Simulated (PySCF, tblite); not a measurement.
**C6H8BrFSi: geometry, infrared bands and NMR shifts**

Wanted: the infrared bands and NMR shifts of C6H8BrFSi (`F[C@@]12C[C@@H]1C(Br)=C[C@H]2[SiH3]`), by calculation.

Computed with tblite 0.8.0 and PySCF 2.14.0, with density-fitted response routines of our own, on a single molecule in the gas phase. Atoms are numbered from 0 throughout.

**1. The molecule as given**

17 atoms, charge 0, multiplicity 1; geometry from: force field or distance geometry start.

Bonds of the start (Å): F0–C1 1.37, C1–C2 1.50, C2–C3 1.51, C3–C4 1.46, C4–Br5 1.93, C4–C6 1.32, C6–C7 1.48, C7–Si8 1.84, C3–C1 1.51, C7–C1 1.49, C2–H9 1.12, C2–H10 1.09, C3–H11 1.10, C6–H12 1.08, C7–H13 1.12, Si8–H14 1.48, Si8–H15 1.46, Si8–H16 1.47.

**2. Geometry optimisation with GFN2-xTB**

The job: settings as JSON, then the geometry in Å.

```
{"job": {"kind": "relax", "xc": "GFN2-xTB", "basis": "xTB"}, "charge": 0, "multiplicity": 1}
F     -1.343100     1.355000     0.851700
C     -0.886700     0.178300     0.324500
C     -1.830000    -0.901900    -0.125700
C     -1.231800     0.037900    -1.138000
C      0.069800    -0.184600    -1.754500
Br     0.349300    -0.220900    -3.663400
C      1.028500    -0.343600    -0.864800
C      0.522500    -0.264400     0.528900
Si     1.540300     0.804700     1.633300
H     -2.904700    -0.717800     0.142900
H     -1.462500    -1.926700    -0.014600
H     -1.952900     0.752500    -1.569400
H      2.062100    -0.516600    -1.133600
H      0.579600    -1.315500     0.917700
H      0.671600     1.396200     2.678500
H      2.188700     1.890100     0.908700
H      2.592300    -0.010600     2.268100
```

Command:

```sh
OMP_NUM_THREADS=1 python probes_run.py task.json out
```

The driver reads the jobs from task.json and runs them one after another.

Log:

```text
step      E/eV     max force
  0    -746.03675    2.150
  1    -746.20099    0.896
  2    -746.25684    0.778
  3    -746.29604    0.656
  4    -746.34511    0.526
  5    -746.37771    0.417
  6    -746.39685    0.290
  7    -746.41040    0.258
  8    -746.42243    0.274
  9    -746.43557    0.316
 10    -746.44685    0.249
 11    -746.45536    0.194
 12    -746.46252    0.189
 13    -746.46899    0.204
 14    -746.47535    0.242
 15    -746.48230    0.220
 16    -746.49002    0.238
 17    -746.49835    0.238
 18    -746.50677    0.258
 19    -746.51464    0.246
 20    -746.52159    0.232
 21    -746.52738    0.214
 22    -746.53194    0.156
 23    -746.53542    0.156
 24    -746.53828    0.118
 25    -746.54117    0.119
 26    -746.54446    0.198
 27    -746.54816    0.209
 28    -746.55188    0.164
 29    -746.55509    0.135
 30    -746.55771    0.126
 31    -746.56035    0.199
 32    -746.56376    0.213
 33    -746.56821    0.182
 34    -746.57330    0.192
 35    -746.57821    0.177
 36    -746.58216    0.187
 37    -746.58511    0.163
 38    -746.58762    0.118
 39    -746.58986    0.126
 40    -746.59179    0.098
 41    -746.59338    0.100
 42    -746.59462    0.081
 43    -746.59558    0.121
 44    -746.59653    0.090
 45    -746.59767    0.074
 46    -746.59873    0.075
 47    -746.59943    0.075
 48    -746.60008    0.052
 49    -746.60062    0.061
 50    -746.60110    0.050
 51    -746.60144    0.034
 52    -746.60168    0.036
 53    -746.60190    0.036
 54    -746.60220    0.049
 55    -746.60264    0.057
 56    -746.60324    0.076
 57    -746.60388    0.079
 58    -746.60440    0.052
 59    -746.60480    0.043
 60    -746.60519    0.058
 61    -746.60575    0.071
 62    -746.60653    0.091
 63    -746.60747    0.087
 64    -746.60838    0.087
 65    -746.60935    0.104
 66    -746.61036    0.092
 67    -746.61163    0.109
 68    -746.61261    0.083
 69    -746.61334    0.062
 70    -746.61395    0.073
 71    -746.61495    0.092
 72    -746.61607    0.102
 73    -746.61694    0.062
 74    -746.61728    0.043
 75    -746.61750    0.032
 76    -746.61770    0.031
 77    -746.61797    0.035
 78    -746.61818    0.034
 79    -746.61839    0.037
 80    -746.61860    0.037
 81    -746.61882    0.026
 82    -746.61898    0.021
 83    -746.61907    0.023
 84    -746.61912    0.023
 85    -746.61919    0.024
 86    -746.61930    0.032
 87    -746.61945    0.030
 88    -746.61957    0.019
 89    -746.61964    0.015
 90    -746.61968    0.015
 91    -746.61974    0.020
 92    -746.61981    0.021
 93    -746.61987    0.015
 94    -746.61992    0.015
 95    -746.61995    0.014
 96    -746.62000    0.013
 97    -746.62003    0.013
 98    -746.62005    0.007
```

Hardware: 1 thread of Arm Neoverse N1, shared host.

The steps of the relaxation: (not every step is listed)

```
step  energy from step 0 (eV)  largest force (eV/Å)
   0                   0.0000                2.1500
   1                  -0.1642                0.8962
   2                  -0.2201                0.7779
   3                  -0.2593                0.6560
   4                  -0.3084                0.5261
   5                  -0.3410                0.4173
   6                  -0.3601                0.2896
   7                  -0.3736                0.2585
   8                  -0.3857                0.2738
  16                  -0.4533                0.2384
  24                  -0.5015                0.1179
  32                  -0.5270                0.2127
  40                  -0.5550                0.0985
  48                  -0.5633                0.0518
  56                  -0.5665                0.0763
  64                  -0.5716                0.0870
  72                  -0.5793                0.1019
  80                  -0.5819                0.0371
  88                  -0.5828                0.0190
  93                  -0.5831                0.0154
  94                  -0.5832                0.0154
  95                  -0.5832                0.0138
  96                  -0.5833                0.0132
  97                  -0.5833                0.0128
  98                  -0.5833                0.0069
```

Close pairs (by a distance rule), those that changed most:

```
   bond  before (Å)  after (Å)  change (Å)
 C7–Si8       1.844      1.926      +0.083
  C2–H9       1.123      1.079      -0.044
 C4–Br5       1.930      1.890      -0.040
 C7–H13       1.122      1.093      -0.030
 C3–H11       1.103      1.079      -0.024
Si8–H14       1.482      1.458      -0.024
  C3–C4       1.457      1.478      +0.020
  C1–C7       1.491      1.510      +0.019
```

The end geometry stands in the next job.

**3. Harmonic vibrations with GFN2-xTB**

The job: settings as JSON, then the geometry in Å.

```
{"job": {"kind": "ir", "xc": "GFN2-xTB", "basis": "xTB"}, "charge": 0, "multiplicity": 1}
F     -1.403990     1.006431     1.275300
C     -0.913379     0.082866     0.394532
C     -1.882903    -0.804419    -0.308357
C     -1.109214     0.237702    -1.092774
C      0.167475    -0.245858    -1.658012
Br     0.474351    -0.261901    -3.522432
C      1.021935    -0.647859    -0.719745
C      0.497025    -0.390520     0.654067
Si     1.525864     0.976832     1.538726
H     -2.931547    -0.607159    -0.148962
H     -1.632197    -1.847250    -0.434238
H     -1.637851     1.052605    -1.562011
H      1.995155    -1.071306    -0.891042
H      0.511806    -1.296580     1.264528
H      0.988742     1.136271     2.885234
H      1.415719     2.199833     0.749000
H      2.906012     0.492343     1.566277
```

Log:

```text
mode    cm-1     km/mol
  1      71.7      0.11
  2     115.3      1.89
  3     126.3      3.26
  4     146.3      1.29
  5     188.7      3.15
  6     272.9      5.00
  7     321.2      6.93
  8     337.6      2.62
  9     383.3      8.13
 10     412.7      6.07
 11     516.7     30.07
 12     543.4      9.03
 13     554.4     41.21
 14     606.2      6.12
 15     729.5     21.69
 16     761.7    156.75
 17     767.9    185.98
 18     770.9     16.00
 19     781.9    390.89
 20     804.8     44.51
 21     819.3     10.74
 22     897.1     16.30
 23     932.7      0.24
 24     954.5     39.24
 25    1020.1     28.93
 26    1041.3      9.05
 27    1045.4     18.94
 28    1074.5      5.49
 29    1081.2      2.45
 30    1117.2     70.50
 31    1188.1      2.21
 32    1198.3     10.67
 33    1242.4     48.09
 34    1286.2     38.99
 35    1363.5     57.67
 36    1441.6     34.51
 37    1633.9      6.74
 38    2281.4    252.09
 39    2306.6    207.81
 40    2320.9    325.06
 41    2939.2     35.81
 42    3082.8      9.31
 43    3093.8     12.22
 44    3112.1      8.75
 45    3136.1     15.68
```

The strongest bands and the atoms that carry them (share of the mass-weighted mode):

```
cm⁻¹  km/mol                                atoms
 762   156.8                   H14 55 %, H15 30 %
 768   186.0                   H16 50 %, H15 37 %
 782   390.9         H16 38 %, H14 26 %, H15 22 %
1117    70.5                    H13 54 %, C7 29 %
1364    57.7  C1 33 %, H10 20 %, H9 20 %, C3 19 %
2281   252.1                             H16 97 %
2307   207.8                             H15 94 %
2321   325.1                             H14 94 %
```

**4. Nuclear shieldings: PBE0/pcSseg-1**

The job, as its differences from that of step 3:

```diff
@@ -1,2 +1,2 @@
-{"job": {"kind": "ir", "xc": "GFN2-xTB", "basis": "xTB"}, "charge": 0, "multiplicity": 1}
+{"job": {"kind": "nmr", "xc": "PBE0", "basis": "pcSseg-1"}, "charge": 0, "multiplicity": 1}
 F     -1.403990     1.006431     1.275300
```

Method: GIAO PBE0/pcSseg-1 NMR shielding, non-relativistic, gas phase.

Log:

```text
coarse grid: 69904 points
cycle   1  E = -3195.7087741232  dE =  2.447e-01  |g| = 8.473e-01  |ddm| = 4.089e+00
cycle   2  E = -3195.6879981547  dE =  2.078e-02  |g| = 7.410e-01  |ddm| = 9.350e-01
cycle   3  E = -3195.7592355201  dE = -7.124e-02  |g| = 2.203e-01  |ddm| = 6.841e-01
cycle   4  E = -3195.7671329916  dE = -7.897e-03  |g| = 7.239e-02  |ddm| = 2.230e-01
cycle   5  E = -3195.7682481877  dE = -1.115e-03  |g| = 1.943e-02  |ddm| = 8.163e-02
cycle   6  E = -3195.7683301027  dE = -8.192e-05  |g| = 4.560e-03  |ddm| = 1.949e-02
cycle   7  E = -3195.7683344626  dE = -4.360e-06  |g| = 1.145e-03  |ddm| = 5.274e-03
final grid: 146832 points
cycle   8  E = -3195.7683722995  dE =  1.928e-07  |g| = 1.633e-03  |ddm| = 4.310e-03
cycle   9  E = -3195.7683715877  dE =  7.119e-07  |g| = 2.464e-03  |ddm| = 3.970e-03
cycle  10  E = -3195.7683729117  dE = -1.324e-06  |g| = 2.222e-04  |ddm| = 2.368e-03
cycle  11  E = -3195.7683729217  dE = -9.959e-09  |g| = 3.816e-05  |ddm| = 2.217e-04
cycle  12  E = -3195.7683729220  dE = -3.015e-10  |g| = 1.314e-05  |ddm| = 4.718e-05
converged SCF energy = -3195.7683729220

GIAO shielding tensors (ppm)
atom      isotropic    diamagn.    paramagn.     s11        s22        s33       span
  0 F      376.961     473.525     -96.564    310.198    360.836    459.848    149.650
  1 C       98.838     241.496    -142.658     57.397     65.535    173.580    116.183
  2 C      163.299     254.962     -91.663    136.173    150.920    202.804     66.631
  3 C      149.040     253.302    -104.262    107.561    137.628    201.931     94.370
  4 C       41.790     254.250    -212.460    -48.520     71.153    102.736    151.256
  5 Br    2088.068    3120.916   -1032.848   1531.621   1857.711   2874.872   1343.250
  6 C       49.575     252.432    -202.857    -50.810     72.276    127.258    178.068
  7 C      144.774     251.308    -106.535    124.753    149.282    160.286     35.532
  8 Si     420.284     879.132    -458.848    391.882    415.751    453.218     61.336
  9 H       29.980      30.606      -0.626     25.428     26.604     37.909     12.481
 10 H       31.410      30.899       0.511     26.112     29.091     39.026     12.914
 11 H       29.290      31.566      -2.276     23.479     28.317     36.075     12.596
 12 H       26.136      31.926      -5.790     22.791     26.251     29.366      6.574
 13 H       28.831      30.446      -1.615     25.377     27.223     33.893      8.516
 14 H       27.470      28.541      -1.071     23.370     25.666     33.374     10.004
 15 H       27.911      28.712      -0.800     24.254     27.211     32.268      8.014
 16 H       27.914      28.721      -0.807     24.602     25.894     33.246      8.645
```

Wall time 96 s (1 thread of Arm Neoverse N1, shared host); peak memory 1 GiB.

The references, computed at this level on geometries of the same kind, shield at (ppm): 1H TMS 31.72, 13C TMS 186.9, 29Si TMS 349.2, 19F CFCl3 170.9, 79Br HBr 2622. Their shielding less the atom's gives the shift. The references are single molecules in the gas phase, so shifts against H2O, NH3, PH3, H3PO4 or CFCl3 are not on the usual liquid scales and can be off by tens of ppm. Atoms listed in one row are averaged.

```
        atoms                                   environment  σ (ppm)  δ (ppm)  δ scaled to CDCl3
           C4               fully substituted alkene carbon     41.8    145.1              124.9
           C6                                     alkene CH     49.6    137.4              132.1
           C1  three-membered-ring carbon bearing a halogen     98.8     88.1               84.1
           C7                   allylic sp3 CH bonded to Si    144.8     42.2               39.2
           C3                    three-membered-ring carbon    149.0     37.9               35.1
           C2                    three-membered-ring carbon    163.3     23.6               21.1
          H12                      hydrogen on an alkene CH    26.14     5.58               5.37
H14, H15, H16             hydrogen on a silicon bonded to C    27.76     3.95                  –
          H13    hydrogen on an allylic sp3 CH bonded to Si    28.83     2.89               2.83
          H11      hydrogen on a three-membered-ring carbon    29.29     2.43               2.39
           H9      hydrogen on a three-membered-ring carbon    29.98     1.74               1.74
          H10      hydrogen on a three-membered-ring carbon    31.41     0.31               0.39
           F0                     fluorine on an sp3 carbon    377.0   -206.0                  –
          Br5                           bromine bonded to C     2088      534                  –
          Si8                      silicon bonded to C, 3 H    420.3    -71.1                  –
```

The scaled column applies a straight-line fit of computed shieldings to shifts measured in CDCl3, with any fitted terms for Cl, Br or S neighbours, and one for carbons that bear F (root-mean-square error 0.16 ppm for H, 1.9 ppm for C).

The run also stored atomic charges by several schemes (e):

```
atoms  Mulliken    IAO  Hirshfeld  ESP fit
   F0     -0.30  -0.30      -0.09    -0.24
   C1      0.21   0.30       0.09     0.33
   C2     -0.09  -0.30      -0.09    -0.52
   C3     -0.16  -0.16      -0.06     0.16
   C4     -0.08  -0.08      -0.01    -0.34
  Br5     -0.09   0.01      -0.02     0.00
   C6     -0.04  -0.17      -0.06    -0.04
   C7     -0.45  -0.39      -0.11    -0.19
  Si8      0.55   0.61       0.31     0.33
```

Mayer bond orders: F0–C1 0.90, C1–C2 0.95, C2–C3 0.90, C3–C4 0.99, C4–Br5 1.04, C4–C6 1.73, C6–C7 1.02, C7–Si8 0.83, C3–C1 0.90, C7–C1 0.99.

Ring of atoms C1, C2, C3: NICS(0) -37.5, NICS(1) -7.3, NICS(1)zz -17.2 ppm (means of both faces).

In rings of three or four atoms NICS is ruled by the nearby σ bonds, so it says little on aromaticity.

Ring of atoms C1, C3, C4, C6, C7: NICS(0) -7.0, NICS(1) -4.1, NICS(1)zz -1.9 ppm (means of both faces; NICS(1) differs between them: -6.0 and -2.2).

**5. What came out**

| quantity | value |
| --- | --- |
| strongest single infrared mode (GFN2-xTB) | 782 cm⁻¹, 391 km/mol |
| zero-point energy (GFN2-xTB) | 72.7 kcal/mol |
| 13C shifts against TMS (PBE0/pcSseg-1) | 145.1, 137.4, 88.1, 42.2, 37.9, 23.6 ppm |
| 1H shifts against TMS (PBE0/pcSseg-1, means over atoms taken as alike) | 5.58, 3.95, 2.89, 2.43, 1.74, 0.31 ppm |
| 19F shifts against CFCl3 (PBE0/pcSseg-1) | -206.0 ppm |
| 79Br shifts against HBr (PBE0/pcSseg-1) | 534 ppm |
| 29Si shifts against TMS (PBE0/pcSseg-1) | -71.1 ppm |

In words: Over 98 steps the energy fell by 0.583 eV; of the close pairs, C7–Si8 changed most, 1.844 to 1.926 Å. All 45 modes are real, so the xTB geometry is a minimum. The strongest single mode, at 782 cm⁻¹, is spread over several atoms, H16, H14, H15 among them. Unscaled tight-binding wavenumbers are off by several per cent, some by more. Its intensities can rank the bands wrongly. C4 stands next to heavy halogen, whose spin-orbit shielding this run leaves out, so the computed shift lies too far downfield, most of all for carbon beside Br or I. The most deshielded hydrogen is H12 (hydrogen on an alkene CH), at 5.58 ppm: attached to an sp2 carbon and in the plane of the double bond. At PBE0/pcSseg-1: Shielding is most anisotropic at Br5 (span 1343 ppm, paramagnetic term -1033 ppm). Spin-orbit coupling is left out, which matters for shieldings and couplings at and beside the heavy atoms.
